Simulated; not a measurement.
# C2H8F2N2Si: molecular dynamics, part 2 of 2

The plan is to follow the molecule's vibrations and see whether its bonds hold. The start is relaxed first. Runs: 217 steps of 0.5 fs at constant energy, with velocities drawn for 700 K; 40 steps of 2 fs under a Nosé-Hoover thermostat at 2000 K. SMILES of the start: CN(C)[Si](N)(F)F.

RKS PBE-D4/STO-3G. The steps go on from the part before.

### Step 7. What the atoms did

The trajectory, every 9 steps (energies from step 0):

| time (fs) | T (K) | potential energy change (meV/atom) | total energy change (meV/atom) |
| --- | --- | --- | --- |
| 0.0 | 700 | 0.0 | 0.00 |
| 4.5 | 410 | 32.6 | 0.12 |
| 9.0 | 298 | 45.2 | 0.18 |
| 13.5 | 425 | 31.0 | 0.14 |
| 18.0 | 378 | 36.3 | 0.23 |
| 22.5 | 252 | 50.5 | 0.30 |
| 27.0 | 243 | 51.5 | 0.28 |
| 31.5 | 355 | 38.9 | 0.23 |
| 36.0 | 266 | 48.9 | 0.24 |
| 40.5 | 343 | 40.1 | 0.12 |
| 45.0 | 345 | 39.9 | 0.13 |
| 49.5 | 292 | 45.8 | 0.12 |
| 54.0 | 431 | 30.1 | 0.06 |
| 58.5 | 387 | 35.2 | 0.16 |
| 63.0 | 248 | 50.8 | 0.20 |
| 67.5 | 272 | 48.2 | 0.27 |
| 72.0 | 422 | 31.4 | 0.27 |
| 76.5 | 317 | 43.2 | 0.26 |
| 81.0 | 233 | 52.6 | 0.27 |
| 85.5 | 443 | 29.0 | 0.20 |
| 90.0 | 448 | 28.4 | 0.12 |
| 94.5 | 272 | 48.1 | 0.19 |
| 99.0 | 373 | 36.8 | 0.14 |
| 103.5 | 414 | 32.1 | 0.11 |
| 108.0 | 294 | 45.7 | 0.22 |
| 108.5 | 302 | 44.8 | 0.19 |

time (fs), T (K) and a bar:
```
      0.0        700 ##############################
      4.5        410 ###########
      9.5        333 ######
     14.0        448 ##############
     19.0        392 ##########
     23.5        266 ##
     28.5        314 #####
     33.0        346 #######
     37.5        231 
     42.5        329 ######
     47.0        236 
     52.0        290 ####
     56.5        374 #########
     61.5        256 ##
     66.0        231 
     71.0        424 ############
     75.5        379 #########
     80.0        257 ##
     85.0        434 #############
     89.5        474 ################
     94.5        272 ###
     99.0        373 #########
    104.0        409 ###########
    108.5        302 #####
```

### Step 8. Snapshots as a file

Positions (Å) and forces (eV/Å):

```xyz
15
time_fs=15.5 T=437 dE=0.4436
Si   -0.232   -0.105    0.136   -1.571   -0.842   -0.033
N     0.390    0.013    1.778    0.749   -0.609   -0.443
H    -0.150    0.701    2.329   -0.313    0.543    0.465
H     1.416    0.206    1.951   -0.448   -0.049   -0.325
F     0.940   -0.404   -0.996   -0.168   -0.209    0.403
N    -1.129    1.411   -0.216   -0.325    0.385   -0.819
C    -2.210    1.399   -1.306    0.656   -0.427    0.389
H    -2.846    0.490   -1.133    0.057    0.481    0.056
H    -2.798    2.342   -1.156   -0.030   -0.494   -0.400
H    -1.858    1.321   -2.393   -0.026    0.364    0.866
C    -0.338    2.687   -0.266   -0.333    1.802   -0.033
H     0.527    2.782   -0.970   -0.311   -0.444   -0.613
H    -1.002    3.614   -0.460    0.538   -1.489    0.014
H     0.149    2.941    0.694   -0.141   -0.504    0.692
F    -1.446   -1.325    0.132    1.667    1.493   -0.219
15
time_fs=31.0 T=373 dE=0.5511
Si   -0.278   -0.147    0.118    1.659    3.356   -0.061
N     0.342    0.006    1.758    0.852    0.031    0.389
H    -0.228    0.577    2.454    0.212   -0.269   -0.772
H     1.330    0.383    1.808   -0.350   -0.083    0.065
F     0.933   -0.361   -1.019   -0.576   -0.302    0.845
N    -1.106    1.401   -0.275   -0.325   -0.740    1.007
C    -2.192    1.425   -1.255   -0.215   -0.440   -1.682
H    -2.926    0.596   -1.125    0.112    0.124    0.432
H    -2.748    2.386   -1.313   -0.003    0.041    0.551
H    -1.806    1.284   -2.296   -0.064   -0.001   -0.334
C    -0.325    2.660   -0.244    1.721   -1.641    1.338
H     0.636    2.571   -0.831   -0.233    0.378    0.233
H    -0.924    3.426   -0.668   -0.954    1.682   -0.727
H    -0.067    2.933    0.832   -0.035   -0.082   -0.889
F    -1.364   -1.280    0.194   -1.800   -2.053   -0.395
15
time_fs=46.5 T=252 dE=0.7565
Si   -0.265   -0.054    0.104   -1.950   -3.102    0.578
N     0.401   -0.044    1.741   -0.699    0.185    0.699
H    -0.364    0.537    2.217    0.233   -0.253    0.493
H     1.197    0.633    1.794    0.844    0.512   -0.045
F     0.888   -0.355   -0.972    1.032   -0.418   -0.920
N    -1.131    1.386   -0.264   -0.229    0.977   -0.913
C    -2.197    1.402   -1.323   -0.578    0.693    0.150
H    -2.962    0.655   -1.020    0.142   -0.348   -0.357
H    -2.710    2.378   -1.189   -0.118    0.157   -0.273
H    -1.998    1.318   -2.456    0.475   -0.247    1.268
C    -0.257    2.630   -0.211   -2.813    0.580   -2.445
H     0.710    2.500   -0.739    0.390    0.182    0.156
H    -0.875    3.444   -0.801    1.493   -1.135    1.503
H    -0.155    2.879    0.846    0.561    0.667    0.630
F    -1.380   -1.352    0.204    1.216    1.550   -0.525
15
time_fs=62.0 T=237 dE=0.7830
Si   -0.338   -0.103    0.130    2.707    2.935    0.470
N     0.492   -0.028    1.796    0.680    0.334   -1.368
H    -0.173    0.288    2.559   -0.432    0.197   -0.149
H     1.177    0.817    1.737   -0.616   -0.682    0.091
F     0.909   -0.389   -0.978   -1.069    0.176    0.900
N    -1.186    1.472   -0.277   -0.654   -1.004    1.236
C    -2.252    1.433   -1.346    1.231   -0.270    0.112
H    -2.871    0.524   -1.179   -0.129    0.153    0.077
H    -2.912    2.334   -1.444    0.438   -0.207    0.358
H    -1.684    1.274   -2.272   -0.526    0.136   -1.307
C    -0.264    2.628   -0.229    2.430   -1.880    1.747
H     0.737    2.446   -0.728   -0.327   -0.093    0.170
H    -0.583    3.525   -0.649   -1.788    2.448   -1.485
H    -0.014    2.900    0.849   -0.174   -0.385   -0.685
F    -1.326   -1.327    0.155   -1.769   -1.858   -0.167
15
time_fs=77.5 T=286 dE=0.6990
Si   -0.299   -0.048    0.183   -1.555   -2.405   -1.170
N     0.565   -0.016    1.731   -0.326    0.045    0.679
H    -0.222    0.123    2.440    0.244    0.014    0.285
H     1.063    0.923    1.783    0.060    0.075    0.066
F     0.851   -0.408   -0.920    0.296    0.110   -0.441
N    -1.252    1.444   -0.176    1.508    0.621   -0.824
C    -2.173    1.428   -1.418   -0.270   -0.095    0.894
H    -2.838    0.545   -1.300   -0.036   -0.001    0.121
H    -2.769    2.331   -1.202   -0.515    0.226   -0.733
H    -1.875    1.422   -2.517    0.775    0.187    0.985
C    -0.244    2.633   -0.266   -2.401    1.754   -0.943
H     0.667    2.537   -0.903   -0.278   -0.301   -0.453
H    -0.882    3.554   -0.644    1.466   -1.694    0.541
H     0.142    2.941    0.720   -0.165   -0.312    0.632
F    -1.372   -1.391    0.087    1.198    1.776    0.359
15
time_fs=93.0 T=299 dE=0.6763
Si   -0.338   -0.092    0.185    1.198    1.691    0.702
N     0.599    0.008    1.735   -0.742   -1.011   -0.209
H    -0.043   -0.071    2.584    0.075    0.169   -0.321
H     0.990    0.976    1.809    0.143    0.652    0.139
F     0.824   -0.418   -0.911    0.319    0.127   -0.536
N    -1.224    1.463   -0.140   -1.590   -0.761    1.454
C    -2.087    1.446   -1.339   -0.028   -1.149   -2.108
H    -2.659    0.502   -1.490   -0.009    0.025    0.563
H    -2.793    2.286   -1.566    0.283    0.092    1.034
H    -1.360    1.464   -2.169   -0.189    0.080   -1.223
C    -0.355    2.632   -0.330    2.452   -2.047    0.818
H     0.334    2.417   -1.194    0.031    0.881    0.000
H    -0.949    3.499   -0.498   -0.740    1.728   -0.251
H     0.262    2.695    0.597    0.039    0.674   -0.288
F    -1.343   -1.325    0.054   -1.241   -1.154    0.224
15
time_fs=108.5 T=302 dE=0.6718
Si   -0.315   -0.070    0.211    0.169   -1.528   -1.390
N     0.598   -0.001    1.741    0.380    0.915    0.462
H    -0.071   -0.174    2.550   -0.111    0.011    0.025
H     0.810    1.062    1.863   -0.147   -0.960    0.076
F     0.832   -0.414   -0.961   -0.628    0.337    0.552
N    -1.271    1.453   -0.052    1.562    0.747   -1.876
C    -2.001    1.348   -1.431   -0.916    0.651    1.770
H    -2.664    0.474   -1.347    0.142   -0.643   -0.630
H    -2.679    2.196   -1.291   -0.576    0.647   -0.885
H    -1.470    1.478   -2.420    0.107   -0.538    0.783
C    -0.319    2.677   -0.334   -1.691    1.100    1.160
H     0.027    2.732   -1.389    0.462   -0.260    0.098
H    -1.004    3.600   -0.205    1.031   -1.000   -0.081
H     0.530    2.787    0.401   -0.465   -0.315   -0.491
F    -1.410   -1.336    0.051    0.681    0.837    0.426
```

On run 1: The temperature starts at 700 K and averages 349 K in the second half, where it ranges from 231 to 493 K; a mean near half the start is what vibrations about a minimum give, since they share energy equally between motion and strain. The total energy strays from its start by at most 0.34 meV/atom, 0.9 % of the mean kinetic energy, which is good for a step of 0.5 fs. The bonding pattern survives the run.

### Step 9. Run 2

40 steps of 2 fs under a Nosé-Hoover thermostat at 2000 K, starting from the last frame of an earlier run, with new velocities.

Contents of input.yaml:

```yaml
crystal:
  periodic: [false, false, false]
  atoms:
    - { symbol: Si, position_ang: [-0.315071, -0.069716, 0.210947] }
    - { symbol: "N", position_ang: [0.598038, -0.001425, 1.740844] }
    - { symbol: H, position_ang: [-0.071187, -0.173767, 2.549984] }
    - { symbol: H, position_ang: [0.810539, 1.061672, 1.863091] }
    - { symbol: F, position_ang: [0.831575, -0.414031, -0.961276] }
    - { symbol: "N", position_ang: [-1.270962, 1.452975, -0.052133] }
    - { symbol: C, position_ang: [-2.001391, 1.347664, -1.431249] }
    - { symbol: H, position_ang: [-2.664167, 0.473961, -1.34688] }
    - { symbol: H, position_ang: [-2.67892, 2.1963, -1.290616] }
    - { symbol: H, position_ang: [-1.469514, 1.478145, -2.41986] }
    - { symbol: C, position_ang: [-0.319261, 2.677303, -0.333947] }
    - { symbol: H, position_ang: [0.026601, 2.732088, -1.388697] }
    - { symbol: H, position_ang: [-1.004159, 3.600235, -0.204911] }
    - { symbol: H, position_ang: [0.529681, 2.787155, 0.400645] }
    - { symbol: F, position_ang: [-1.409951, -1.336095, 0.051415] }
basis:
  gaussian: { orbitals: STO-3G }
hamiltonian:
  xc: pbe
  dispersion: d4
md:
  timestep: 2.0
  n_steps: 40
  ensemble: nvt_nose_hoover
  temperature: 2000.0
  initial_velocities: maxwell_boltzmann
  seed: 875707
  nose_hoover: { tau: 300.0, chain_length: 5 }
```

Run with:

```
$ dft run input.yaml --threads 1 --pin off --max-ram 2048MiB --backend cpu --events-out ev --progress --plain --runs-dir out
```

Standard output, cut to the lines that bear on the results:

```text
Warning: RAYON_NUM_THREADS=1 ignored (pool sized by the plan → 1); use --threads N
[...]
Functional definition: PBE
[...]
692 factors; integrals over basis functions are off by at most 1.3e-5 eV
[...]
mean field -18245.20658698 eV, -670.4989750263 hartree, gradient 5.2e-5 eV, S^2 0.000000; 0 other end points of the search recorded, 0 dependent functions left out
[...]
reference -18245.20661240 eV, -670.4989759605 hartree; 33, 33 occupied and 14, 14 virtual orbitals, 692 factors
md step     0: t =     0.00 fs  T =  2000.0 K  F+E_penalty+E_count = -18245.55945466 eV  E_kin = 3.360760 eV  conserved = -18242.19869469 eV  (25 SCF iters)
[...]
md step    10: t =    20.00 fs  T =  1671.6 K  F+E_penalty+E_count = -18242.68350718 eV  E_kin = 2.808896 eV  conserved = -18239.87804583 eV  (27 SCF iters, 9 dispersion substeps)
[...]
Atom 5 at    -1.062913     1.529521    -0.176787 Å, force    -2.130534    -2.912612    -0.252104 eV/Å
Atom 6 at    -2.143879     1.560365    -1.353342 Å, force    -0.167355    -7.214827     1.581501 eV/Å
Atom 7 at    -3.075428     0.435477    -1.450196 Å, force     4.113719     4.037356     0.492941 eV/Å
Atom 8 at    -2.799369     2.368924    -1.219618 Å, force    -1.259921     2.478033    -0.014654 eV/Å
Atom 9 at    -1.398070     1.576508    -2.143688 Å, force    -0.942056     0.255218    -2.169662 eV/Å
Atom 10 at    -0.257309     2.718711    -0.434495 Å, force    -0.546975     2.751167     0.204026 eV/Å
Atom 11 at     0.469232     2.987369    -1.279212 Å, force     0.011695    -1.624237     0.432223 eV/Å
Atom 12 at    -1.092281     3.405236    -0.696044 Å, force     0.400755     0.930088     0.321154 eV/Å
Atom 13 at     0.150108     3.086561     0.532836 Å, force     0.436424    -0.080862    -0.178135 eV/Å
Atom 14 at    -1.378776    -1.463279     0.098075 Å, force     0.908068     1.843033     0.107004 eV/Å
Dipole moment:     0.019868    -0.224520    -0.097012 e Å
```

Run time: 3 min. Hardware: 1 thread of Intel Xeon Platinum 8375C at 2.90GHz (Ice Lake), shared host; peak memory 0.12 GiB.

### Step 10. What the atoms did

One step in 3; energies are changes from step 0:

| time (fs) | T (K) | potential energy change (meV/atom) | conserved energy change (meV/atom) |
| --- | --- | --- | --- |
| 0.0 | 2000 | 0.0 | 0.00 |
| 6.0 | 830 | 176.0 | 44.91 |
| 12.0 | 1379 | 174.6 | 104.98 |
| 18.0 | 1282 | 212.0 | 131.42 |
| 24.0 | 1080 | 156.4 | 53.07 |
| 30.0 | 1536 | 113.9 | 61.46 |
| 36.0 | 988 | 168.1 | 53.99 |
| 42.0 | 1242 | 131.7 | 45.92 |
| 48.0 | 1208 | 131.7 | 41.68 |
| 54.0 | 1401 | 98.7 | 30.04 |
| 60.0 | 1482 | 103.9 | 43.87 |
| 66.0 | 1149 | 138.8 | 41.08 |
| 72.0 | 1383 | 125.4 | 53.45 |
| 78.0 | 1488 | 158.5 | 97.70 |
| 80.0 | 1119 | 185.0 | 82.66 |

time (fs), T (K) and a bar:
```
      0.0       2000 #########################
      4.0       1357 #############
      6.0        830 ##
     10.0       1695 ###################
     14.0       2275 ##############################
     18.0       1282 ###########
     20.0       1672 ##################
     24.0       1080 #######
     28.0       1222 ##########
     32.0       1513 ###############
     34.0       1144 ########
     38.0        702 
     42.0       1242 ##########
     46.0       1401 #############
     48.0       1208 ##########
     52.0       1017 ######
     56.0       1290 ###########
     60.0       1482 ###############
     62.0       1364 #############
     66.0       1149 #########
     70.0       1228 ##########
     74.0       1527 ################
     76.0       1458 ##############
     80.0       1119 ########
```

### Step 11. Snapshots as a file

Extended XYZ, with forces in eV/Å:

```xyz
15
time_fs=12.0 T=1379 dE=2.6190
Si   -0.258   -0.051    0.158   -1.267   -1.771   -0.266
N     0.534    0.092    1.795   -1.860   -4.361    1.984
H    -0.259   -0.338    2.601    2.439    1.072   -2.972
H     0.381    1.065    2.008   -0.248    3.278    0.691
F     0.845   -0.394   -1.061   -0.619    0.334    0.906
N    -1.327    1.396   -0.068    1.717    2.539    0.985
C    -2.061    1.278   -1.372    8.877  -14.432    0.199
H    -2.692    0.126   -1.421    2.378    3.908    0.409
H    -2.699    1.903   -1.462  -10.385   10.674   -1.648
H    -1.319    1.268   -2.230   -0.938    0.149    0.098
C    -0.250    2.623   -0.230    0.339   -0.669   -0.180
H     0.192    2.476   -1.218   -0.196    0.504   -1.345
H    -0.510    3.758   -0.132   -0.297   -2.220    0.247
H     0.695    2.379    0.345   -1.113    0.520    0.781
F    -1.442   -1.251    0.079    1.174    0.476    0.110
15
time_fs=22.0 T=996 dE=3.3023
Si   -0.243   -0.094    0.106    0.086    3.528    1.640
N     0.487    0.160    1.841   -1.798   -1.356    0.746
H    -0.327   -0.525    2.277    1.725    1.426   -0.048
H     0.145    1.143    2.293    0.026   -1.674   -1.488
F     0.824   -0.360   -1.097    0.280   -0.256   -0.066
N    -1.249    1.487   -0.032   -2.537   -3.922   -2.601
C    -2.147    1.227   -1.405   11.509  -12.668    6.213
H    -2.582   -0.003   -1.137    1.384    4.379   -1.268
H    -2.820    1.765   -1.691  -10.168    8.582   -3.237
H    -1.350    1.172   -2.192   -0.756   -0.280   -0.248
C    -0.185    2.448   -0.229   -1.278    5.187    4.101
H     0.322    2.774   -1.128    0.702   -0.578   -1.284
H    -0.728    3.392    0.186    1.251   -0.223   -1.276
H     0.454    2.259    0.671    0.893    0.147   -1.085
F    -1.416   -1.161    0.110   -1.320   -2.293   -0.097
15
time_fs=34.0 T=1144 dE=2.3191
Si   -0.233   -0.043    0.117   -0.469   -2.102    0.690
N     0.416    0.136    1.834   -0.561    7.441   -3.550
H     0.030   -0.567    2.410   -2.335   -3.334    2.387
H    -0.435    1.064    1.924    2.979   -3.367    0.884
F     0.809   -0.330   -1.137   -0.050   -0.068    0.527
N    -1.260    1.372   -0.150    3.570    1.621    2.401
C    -2.074    1.159   -1.362   -0.268   -4.763    0.040
H    -2.685    0.153   -1.101    1.665    1.832   -0.514
H    -2.795    1.858   -1.163   -3.150    3.334   -1.384
H    -1.677    0.955   -2.413   -0.033    1.107    0.792
C    -0.132    2.553   -0.111    0.118   -3.598   -6.113
H     0.388    2.401   -1.185   -1.105    1.195    1.931
H    -0.427    3.571   -0.027   -1.044    1.658    0.436
H     0.724    2.306    0.496    0.320   -0.277    1.763
F    -1.437   -1.176    0.143    0.363   -0.678   -0.291
15
time_fs=46.0 T=1401 dE=1.5089
Si   -0.244   -0.069    0.150   -1.139   -1.602   -1.003
N     0.339    0.193    1.790    1.843   -4.013    1.682
H     0.284   -0.897    2.188    0.519    2.916   -0.606
H    -0.399    0.629    2.392   -0.868    0.443   -0.095
F     0.795   -0.309   -1.138   -0.071   -0.390    1.067
N    -1.092    1.376   -0.169   -2.002    2.824   -0.903
C    -2.131    1.168   -1.284    3.349   10.752   -3.856
H    -2.550    0.283   -1.214   -3.247   -6.052    0.704
H    -2.903    2.104   -1.628    1.453   -2.683    2.736
H    -1.608    1.290   -2.297    0.140   -1.307    0.634
C    -0.126    2.591   -0.213   -0.855   -0.964   -0.470
H     0.521    2.634   -1.179   -0.582   -0.023    1.513
H    -0.603    3.591   -0.045   -0.377   -0.409   -0.504
H     0.421    2.405    0.742    0.884    0.231   -0.630
F    -1.443   -1.249    0.157    0.954    0.277   -0.269
15
time_fs=58.0 T=1727 dE=0.9196
Si   -0.299   -0.148    0.149    0.990    2.762    0.886
N     0.370    0.166    1.819   -0.329   -0.531    0.496
H     0.914   -0.678    2.253   -0.819    0.636   -0.626
H    -0.534    0.228    2.446    1.206   -0.223   -0.671
F     0.779   -0.317   -1.073    0.449   -0.680    0.112
N    -1.066    1.472   -0.205    0.134   -1.807    0.374
C    -2.057    1.334   -1.322   -3.969   -0.595    4.338
H    -2.526    0.319   -0.977    0.526    1.079   -1.560
H    -3.067    2.074   -1.072    3.454   -1.501   -1.894
H    -1.566    1.239   -2.296   -0.569    0.582   -1.206
C    -0.182    2.632   -0.300   -2.622    3.497    2.200
H     0.508    2.792   -1.094    1.467   -0.559   -2.148
H    -0.953    3.551   -0.445    2.002   -1.599    0.763
H     0.432    2.766    0.656   -0.921   -0.142   -0.741
F    -1.401   -1.319    0.149   -1.000   -0.921   -0.323
15
time_fs=68.0 T=1184 dE=2.2533
Si   -0.323   -0.131    0.170    1.379   -0.197    0.673
N     0.421    0.127    1.814   -7.998    2.340   -0.536
H     1.115   -0.423    2.192    4.465   -3.763    1.265
H    -0.481   -0.273    2.440    2.537    1.465   -1.319
F     0.788   -0.359   -1.006    0.499   -0.524   -0.182
N    -1.079    1.405   -0.213    0.640    2.839    0.706
C    -2.025    1.395   -1.291   -6.607    1.253    0.403
H    -2.727    0.391   -1.318    1.586    2.688    0.634
H    -2.692    2.447   -1.158    0.712   -3.172    0.277
H    -1.879    1.590   -2.337    2.265   -0.429   -1.977
C    -0.232    2.805   -0.365   -2.519    0.088    3.423
H     0.359    2.466   -1.136    2.905    0.095   -3.042
H    -0.757    3.858   -0.627    0.355   -3.082    0.509
H     0.382    2.992    0.576   -0.535   -0.469   -0.840
F    -1.399   -1.411    0.127    0.317    0.869    0.006
15
time_fs=80.0 T=1119 dE=2.7751
Si   -0.318   -0.109    0.205   -2.778   -0.294   -1.344
N     0.416    0.097    1.819    2.119   -2.235    0.796
H     1.300   -0.535    1.437   -1.004    1.059    2.037
H    -0.003   -0.569    2.649    0.617    1.035   -2.319
F     0.832   -0.444   -0.933    0.222   -0.027    0.305
N    -1.063    1.530   -0.177   -2.131   -2.913   -0.252
C    -2.144    1.560   -1.353   -0.167   -7.215    1.581
H    -3.075    0.435   -1.450    4.114    4.037    0.493
H    -2.799    2.369   -1.220   -1.260    2.478   -0.015
H    -1.398    1.577   -2.144   -0.942    0.255   -2.170
C    -0.257    2.719   -0.434   -0.547    2.751    0.204
H     0.469    2.987   -1.279    0.012   -1.624    0.432
H    -1.092    3.405   -0.696    0.401    0.930    0.321
H     0.150    3.087    0.533    0.436   -0.081   -0.178
F    -1.379   -1.463    0.098    0.908    1.843    0.107
```

Reading of run 2. Against a set 2000 K the second half averages 1333 K with a spread of 166 K; 123 meV/atom has gone into potential energy, and a thermostat that acts over some 300 fs has not made it up in 80 fs. The conserved energy strays from its start by at most 154.71 meV/atom, 104 % of the mean kinetic energy, which is poor: the step of 2 fs is too long for the fastest motion. No bond forms or breaks.

### Step 12. Summary of results

This closing draws on all 2 parts.

```
                                     quantity                                     value
                      relaxation of the start                  23 moves, 0.767 eV lower
                                run 1: length                       217 steps of 0.5 fs
      run 1: temperature, first and last step                             700 and 302 K
              run 1: temperature, second half             mean 349 K, from 231 to 493 K
         run 1: potential energy, second half   +39 meV/atom from this run's first step
    run 1: largest change of the total energy                             0.34 meV/atom
                run 1: bonds formed or broken                                         0
                                run 2: length                          40 steps of 2 fs
      run 2: temperature, first and last step                           2000 and 1119 K
              run 2: temperature, second half          mean 1333 K, from 1017 to 1727 K
         run 2: potential energy, second half  +123 meV/atom from this run's first step
run 2: largest change of the conserved energy                           154.71 meV/atom
                run 2: bonds formed or broken                                         0
```

In words: Mean temperatures of the second halves: 349 K, 1333 K. No bond formed or broke in any run. Averages from a run of 80 fs with 15 atoms are rough. The nuclei move classically, without zero-point motion, which matters most for hydrogen. In so small a basis the energies are only a sketch.
